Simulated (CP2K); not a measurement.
# C2HF2Ge (SMILES C#[C][Ge]([F])[F]) at UB3LYP/6-31G(d) (spherical functions)

What is the vertical doublet–quartet gap of C2HF2Ge at UB3LYP/6-31G* (spherical functions)? 

The calculation is run with CP2K 2026.2.

3 further runs of the same task are left out: 2 that didn't finish, 1 set aside as unsound or not needed. Runs told in other sessions of the task aren't counted.

### Step 1. The system as given

The species is C2HF2Ge (6 atoms), meant as a doublet with charge 0. As SMILES, `C#[C][Ge]([F])[F]`. The coordinates come from a PBE0-D4/def2-TZVP relaxation.

Bond lengths: C1–C2 1.206 Å, C2–Ge3 1.892 Å, Ge3–F4 1.728 Å, Ge3–F5 1.728 Å, C1–H6 1.067 Å. Angles: C1–C2–Ge3 171.1°, C2–Ge3–F4 108.5°, C2–Ge3–F5 108.5°, F4–Ge3–F5 104.7°, C2–C1–H6 178.2°.

### Step 2. A single-point energy at UB3LYP/6-31G(d) (spherical functions)

The input, calc.inp:

```
&GLOBAL
   PROJECT calc
   RUN_TYPE ENERGY
   PRINT_LEVEL MEDIUM
&END GLOBAL

&FORCE_EVAL
   METHOD Quickstep
   &DFT
      BASIS_SET_FILE_NAME ./6_31gs.basis
      POTENTIAL_FILE_NAME POTENTIAL
      MULTIPLICITY 2
      UNRESTRICTED_KOHN_SHAM T
      &QS
         METHOD GAPW
         EPS_DEFAULT 1.0E-10
      &END QS
      ! plane-wave cutoff in Ry
      &MGRID
         CUTOFF 280
         REL_CUTOFF 50
         NGRIDS 4
      &END MGRID
      ! cluster boundary conditions
      &POISSON
         PERIODIC NONE
         POISSON_SOLVER MULTIPOLE
      &END POISSON
      &SCF
         SCF_GUESS ATOMIC
         EPS_SCF 1.0E-07
         MAX_SCF 60
         ADDED_MOS 3
         &DIAGONALIZATION
            ALGORITHM STANDARD
         &END DIAGONALIZATION
         &MIXING
            METHOD DIRECT_P_MIXING
            ALPHA 0.4
         &END MIXING
      &END SCF
      &XC
         &XC_FUNCTIONAL
            &HYB_GGA_XC_B3LYP
            &END HYB_GGA_XC_B3LYP
         &END XC_FUNCTIONAL
         ! exact exchange
         &HF
            FRACTION 0.2
            &SCREENING
               EPS_SCHWARZ 1.0E-10
            &END SCREENING
            &MEMORY
               MAX_MEMORY 1050
            &END MEMORY
         &END HF
      &END XC
      &PRINT
         &MOMENTS
            PERIODIC F
            REFERENCE COM
            MAX_MOMENT 1
         &END MOMENTS
         &MO ON
            ENERGIES T
            OCCUPATION_NUMBERS T
            NDIGITS 6
            &EACH
               QS_SCF 0
            &END EACH
            ADD_LAST NUMERIC
         &END MO
         &LOWDIN ON
         &END LOWDIN
         &HIRSHFELD OFF
         &END HIRSHFELD
      &END PRINT
   &END DFT
   &SUBSYS
      &CELL
         ABC 8.4 9.6 11.8
         PERIODIC NONE
      &END CELL
      &COORD
         UNIT bohr
         C     -0.3592369     0.9796340     3.1991174
         C     -0.2483100     0.3858821     1.0021218
         Ge    -0.5472647    -0.2639947    -2.5002966
         F     -0.5226982    -3.4971272    -2.9576104
         F      2.1597680     0.8014328    -3.9839206
         H     -0.4028896     1.4734195     5.1532831
      &END COORD
      &TOPOLOGY
         &CENTER_COORDINATES
         &END CENTER_COORDINATES
      &END TOPOLOGY
      &KIND C
         BASIS_SET 6-31Gs
         POTENTIAL ALL
         LEBEDEV_GRID 194
         RADIAL_GRID 100
      &END KIND
      &KIND Ge
         BASIS_SET 6-31Gs
         POTENTIAL ALL
         LEBEDEV_GRID 194
         RADIAL_GRID 100
      &END KIND
      &KIND F
         BASIS_SET 6-31Gs
         POTENTIAL ALL
         LEBEDEV_GRID 194
         RADIAL_GRID 100
      &END KIND
      &KIND H
         BASIS_SET 6-31Gs
         POTENTIAL ALL
         LEBEDEV_GRID 194
         RADIAL_GRID 100
      &END KIND
   &END SUBSYS
&END FORCE_EVAL
```

Launch:

```bash
$ OMP_NUM_THREADS=1 cp2k.psmp -i calc.inp -o calc.out
```

What it wrote:

```text
CP2K| version string:                                       CP2K version 2026.2
[...]
 GLOBAL| Method name                                                        CP2K
[...]
 GLOBAL| Run type                                                         ENERGY
[...]
 DFT| Spin unrestricted (spin-polarized) Kohn-Sham calculation               UKS
 DFT| Multiplicity                                                             2
[...]
 DFT| Charge                                                                   0
[...]
 FUNCTIONAL| HYB_GGA_XC_B3LYP:
[...]
 QS| Method:                                                                GAPW
[...]
 QS| Density cutoff [a.u.]:                                                140.0
[...]
 QS| Relative density cutoff [a.u.]:                                        25.0
[...]
                             - Atoms:                                          6
[...]
                             - Spherical basis functions:                     90
[...]
 Number of electrons:                                                         32
[...]
     1 P_Mix/Diag. 0.40E+00    8.1     0.45092480     -2353.7242161402 -2.35E+03
[...]
    26 DIIS/Diag.  0.15E-06    2.5     0.00000004     -2353.2105999224 -3.18E-12
  *** SCF run converged in    26 steps ***
[...]
  Overlap energy of the core charge distribution:               0.00006769346639
  Self energy of the core charge distribution:               -803.69805541184826
  Core Hamiltonian energy:                                  -1727.32035317343616
  Hartree energy:                                             186.43195193767920
  Exchange-correlation energy:                                -20.43745389612231
  Hartree-Fock Exchange energy:                               -21.65065232873039
[...]
  Ideal and single determinant S**2 :                    0.750000       0.751937
[...]
                     Mulliken Population Analysis
 #  Atom  Element  Kind  Atomic population (alpha,beta) Net charge  Spin moment
       1     C        1         3.068082     3.002430    -0.070512     0.065653
       2     C        1         3.041891     2.949632     0.008478     0.092259
       3     Ge       2        16.043287    15.363115     0.593598     0.680172
       4     F        3         4.727338     4.645868    -0.373206     0.081471
       5     F        3         4.727263     4.645537    -0.372800     0.081726
       6     H        4         0.392139     0.393419     0.214442    -0.001281
 # Total charge and spin       32.000000    31.000000    -0.000000     1.000000
[...]
  Dipole moment [Debye]
    X= -0.1509868E+01 Y=  0.1455759E+01 Z=  0.2100412E+01  Total=      2.9682770
 ENERGY| Total FORCE_EVAL ( QS ) energy [hartree]          -2353.210599922364054
[...]
```

Run time: 71 s. Hardware: 1 thread of Arm Neoverse V2, shared host; peak memory 0.72 GiB.

### Step 3. The quartet, same level

The input, job.inp:

```
&GLOBAL
   PROJECT job
   RUN_TYPE ENERGY
   PRINT_LEVEL MEDIUM
&END GLOBAL

&FORCE_EVAL
   METHOD Quickstep
   &DFT
      BASIS_SET_FILE_NAME ./6_31gs.basis
      POTENTIAL_FILE_NAME POTENTIAL
      MULTIPLICITY 4
      UNRESTRICTED_KOHN_SHAM T
      &QS
         METHOD GAPW
         EPS_DEFAULT 1.0E-10
      &END QS
      &MGRID
         CUTOFF 280
         REL_CUTOFF 50
         NGRIDS 4
      &END MGRID
      &POISSON
         PERIODIC NONE
         POISSON_SOLVER MULTIPOLE
      &END POISSON
      &SCF
         SCF_GUESS ATOMIC
         EPS_SCF 1.0E-06
         MAX_SCF 60
         ADDED_MOS 3
         &DIAGONALIZATION
            ALGORITHM STANDARD
         &END DIAGONALIZATION
         &MIXING
            METHOD DIRECT_P_MIXING
            ALPHA 0.4
         &END MIXING
      &END SCF
      &XC
         &XC_FUNCTIONAL
            &HYB_GGA_XC_B3LYP
            &END HYB_GGA_XC_B3LYP
         &END XC_FUNCTIONAL
         &HF
            FRACTION 0.2
            &SCREENING
               EPS_SCHWARZ 1.0E-10
            &END SCREENING
            &MEMORY
               MAX_MEMORY 1050
            &END MEMORY
         &END HF
      &END XC
      &PRINT
         &MOMENTS
            PERIODIC F
            REFERENCE COM
            MAX_MOMENT 1
         &END MOMENTS
         &MO ON
            ENERGIES T
            OCCUPATION_NUMBERS T
            NDIGITS 6
            &EACH
               QS_SCF 0
            &END EACH
            ADD_LAST NUMERIC
         &END MO
         &LOWDIN ON
         &END LOWDIN
         &HIRSHFELD OFF
         &END HIRSHFELD
      &END PRINT
   &END DFT
   &SUBSYS
      &CELL
         ABC 8.4 9.6 11.8
         PERIODIC NONE
      &END CELL
      &COORD
         C     -0.190100     0.518400     1.692900
         C     -0.131400     0.204200     0.530300
         Ge    -0.289600    -0.139700    -1.323100
         F     -0.276600    -1.850600    -1.565100
         F      1.142900     0.424100    -2.108200
         H     -0.213200     0.779700     2.727000
      &END COORD
      &TOPOLOGY
         &CENTER_COORDINATES
         &END CENTER_COORDINATES
      &END TOPOLOGY
      &KIND C
         BASIS_SET 6-31Gs
         POTENTIAL ALL
         LEBEDEV_GRID 194
         RADIAL_GRID 100
      &END KIND
      &KIND Ge
         BASIS_SET 6-31Gs
         POTENTIAL ALL
         LEBEDEV_GRID 194
         RADIAL_GRID 100
      &END KIND
      &KIND F
         BASIS_SET 6-31Gs
         POTENTIAL ALL
         LEBEDEV_GRID 194
         RADIAL_GRID 100
      &END KIND
      &KIND H
         BASIS_SET 6-31Gs
         POTENTIAL ALL
         LEBEDEV_GRID 194
         RADIAL_GRID 100
      &END KIND
   &END SUBSYS
&END FORCE_EVAL
```

Launch:

```bash
$ OMP_NUM_THREADS=1 cp2k.psmp -i job.inp > job.out 2>&1
```

What it wrote:

```text
CP2K| version string:                                       CP2K version 2026.2
[...]
 GLOBAL| Method name                                                        CP2K
[...]
 GLOBAL| Run type                                                         ENERGY
[...]
 DFT| Spin unrestricted (spin-polarized) Kohn-Sham calculation               UKS
 DFT| Multiplicity                                                             4
[...]
 DFT| Charge                                                                   0
[...]
 FUNCTIONAL| HYB_GGA_XC_B3LYP:
[...]
 QS| Method:                                                                GAPW
[...]
 QS| Density cutoff [a.u.]:                                                140.0
[...]
 QS| Relative density cutoff [a.u.]:                                        25.0
[...]
                             - Atoms:                                          6
[...]
                             - Spherical basis functions:                     90
[...]
 Number of electrons:                                                         33
[...]
     1 P_Mix/Diag. 0.40E+00    8.1     0.42527954     -2353.8002871848 -2.35E+03
[...]
    49 DIIS/Diag.  0.16E-05    2.5     0.00000049     -2353.0200053982 -4.50E-11
  *** SCF run converged in    49 steps ***
[...]
  Overlap energy of the core charge distribution:               0.00006769345540
  Self energy of the core charge distribution:               -803.69805541184826
  Core Hamiltonian energy:                                  -1727.04418203782006
  Hartree energy:                                             186.33903749836273
  Exchange-correlation energy:                                -20.46243734159102
  Hartree-Fock Exchange energy:                               -21.66603817402570
[...]
  Ideal and single determinant S**2 :                    3.750000       3.756748
[...]
                     Mulliken Population Analysis
 #  Atom  Element  Kind  Atomic population (alpha,beta) Net charge  Spin moment
       1     C        1         3.567184     2.478155    -0.045339     1.089028
       2     C        1         3.454495     2.511500     0.034005     0.942996
       3     Ge       2        16.144923    15.324500     0.530577     0.820423
       4     F        3         4.737429     4.635587    -0.373017     0.101842
       5     F        3         4.737439     4.635250    -0.372689     0.102189
       6     H        4         0.358530     0.415007     0.226463    -0.056477
 # Total charge and spin       33.000000    30.000000    -0.000000     3.000000
[...]
  Dipole moment [Debye]
    X= -0.1425033E+01 Y=  0.1607278E+01 Z=  0.2956335E+01  Total=      3.6543096
 ENERGY| Total FORCE_EVAL ( QS ) energy [hartree]          -2353.020005398151625
[...]
```

It took 2.1 min on 1 thread of Arm Neoverse V2, shared host; peak memory 0.72 GiB.

### Step 4. Results

At UB3LYP/6-31G* (spherical functions):

| quantity | value |
| --- | --- |
| doublet: total energy | -2353.21060 Eh |
| doublet: dipole moment | 2.97 D |
| doublet: HOMO energy (highest over α and β) | -7.04 eV |
| doublet: LUMO energy (lowest over α and β) | -4.23 eV |
| doublet: ⟨S²⟩ | 0.752 |
| quartet: total energy | -2353.02001 Eh |
| quartet: dipole moment | 3.65 D |
| quartet: HOMO energy (highest over α and β) | -3.53 eV |
| quartet: ⟨S²⟩ | 3.757 |
| vertical energy of the quartet above the doublet | 5.186 eV |

**Reading.** At this shape the quartet lies 5.19 eV (500 kJ/mol) above the doublet.
